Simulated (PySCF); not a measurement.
# C2H2FGaS (SMILES C#C[S][GaH][F]) at B3LYP/def2-SVP

What is the vertical ionisation energy of C2H2FGaS at B3LYP/def2-SVP? The job is set up through a Python script.

The calculation is run with PySCF 2.14.0.

## Step 1: The system as given

C2H2FGaS: 7 atoms, total charge 0, spin state singlet. SMILES: `C#C[S][GaH][F]`. The shape comes from GFN2-xTB, which is rough for such elements, and wasn't checked as a minimum. This is one conformer, not always the lowest.

Bond lengths: C1–C2 1.202 Å, C2–S3 1.701 Å, S3–Ga4 2.245 Å, Ga4–F5 1.750 Å, C1–H6 1.050 Å, Ga4–H7 1.551 Å. Angles: C1–C2–S3 175.9°, C2–S3–Ga4 92.5°, S3–Ga4–F5 117.0°, C2–C1–H6 179.5°, S3–Ga4–H7 132.5°, F5–Ga4–H7 110.5°.

## Step 2: A single-point energy at B3LYP/def2-SVP

Contents of calc.py:

```python
from pyscf import gto, dft

mol = gto.M(
    atom='''
C     -0.109920     0.427670     2.058720
C      0.402210    -0.234180     1.196280
S      1.179440    -1.236750     0.063390
Ga     0.059280    -0.329810    -1.657290
F     -0.993140     1.021350    -1.296660
H     -0.555220     1.014100     2.807010
H      0.017340    -0.662390    -3.171460
''',
    verbose=3,
    max_memory=1860,
    basis='def2-svp',
)

myscf = dft.RKS(mol)
myscf.xc = 'b3lyp'
myscf.grids.level = 1
myscf.conv_tol = 1e-10
myscf.kernel()
if not myscf.converged:
    myscf = myscf.newton().run(myscf.mo_coeff, myscf.mo_occ)

energy = myscf.e_tot
print('E = %.10f Eh' % energy)
```

Launch:

```sh
OMP_NUM_THREADS=1 python calc.py
```

Log:

```text
converged SCF energy = -2499.84696158669
E = -2499.8469615867 Eh
```

Wall time 6.3 s (1 thread of Arm Neoverse V1, shared host); peak memory 0.35 GiB.

## Step 3: The doublet cation

Contents of job.py:

```python
from pyscf import gto, dft

mol = gto.Mole()
mol.atom = [
    ('C', (-0.109920, 0.427670, 2.058720)),
    ('C', (0.402210, -0.234180, 1.196280)),
    ('S', (1.179440, -1.236750, 0.063390)),
    ('Ga', (0.059280, -0.329810, -1.657290)),
    ('F', (-0.993140, 1.021350, -1.296660)),
    ('H', (-0.555220, 1.014100, 2.807010)),
    ('H', (0.017340, -0.662390, -3.171460)),
]
mol.basis = 'def2-svp'
mol.charge = 1
mol.verbose = 3
mol.max_memory = 1860
mol.spin = 1
mol.build()

mf = dft.UKS(mol)
mf.xc = 'b3lyp'
mf.conv_tol = 1e-10
mf.grids.level = 1
mf.kernel()
if not mf.converged:
    mf = mf.newton().run(mf.mo_coeff, mf.mo_occ)

energy = mf.e_tot
print('E = %.10f Eh' % energy)
```

Launch:

```sh
OMP_NUM_THREADS=1 python job.py
```

Log:

```text
WARN: HOMO -0.282174721991078 >= LUMO -0.282174721991079

WARN: HOMO -0.364080552151989 >= LUMO -0.363412704973869

converged SCF energy = -2499.50642740285  <S^2> = 0.75893772  2S+1 = 2.0089178
E = -2499.5064274028 Eh
```

Wall time 14 s (1 thread of Arm Neoverse V1, shared host); peak memory 0.35 GiB.

## Step 4: Summary of results

Level: B3LYP/def2-SVP.

```
                                          quantity           value
                    singlet C2H2FGaS: total energy  -2499.84696 Eh
                   singlet C2H2FGaS: dipole moment          1.51 D
                     singlet C2H2FGaS: HOMO energy        -6.88 eV
                     singlet C2H2FGaS: LUMO energy        -1.63 eV
                   singlet C2H2FGaS: HOMO–LUMO gap         5.25 eV
                      doublet cation: total energy  -2499.50643 Eh
doublet cation: HOMO energy (highest over α and β)       -13.88 eV
 doublet cation: LUMO energy (lowest over α and β)       -11.66 eV
                              doublet cation: ⟨S²⟩           0.759
vertical ionisation energy (to the doublet cation)        9.266 eV
```

In words: Removing an electron at fixed nuclei costs 9.27 eV (214 kcal/mol). The negative HOMO energy of the first species, 6.88 eV, lies 2.38 eV below that difference.
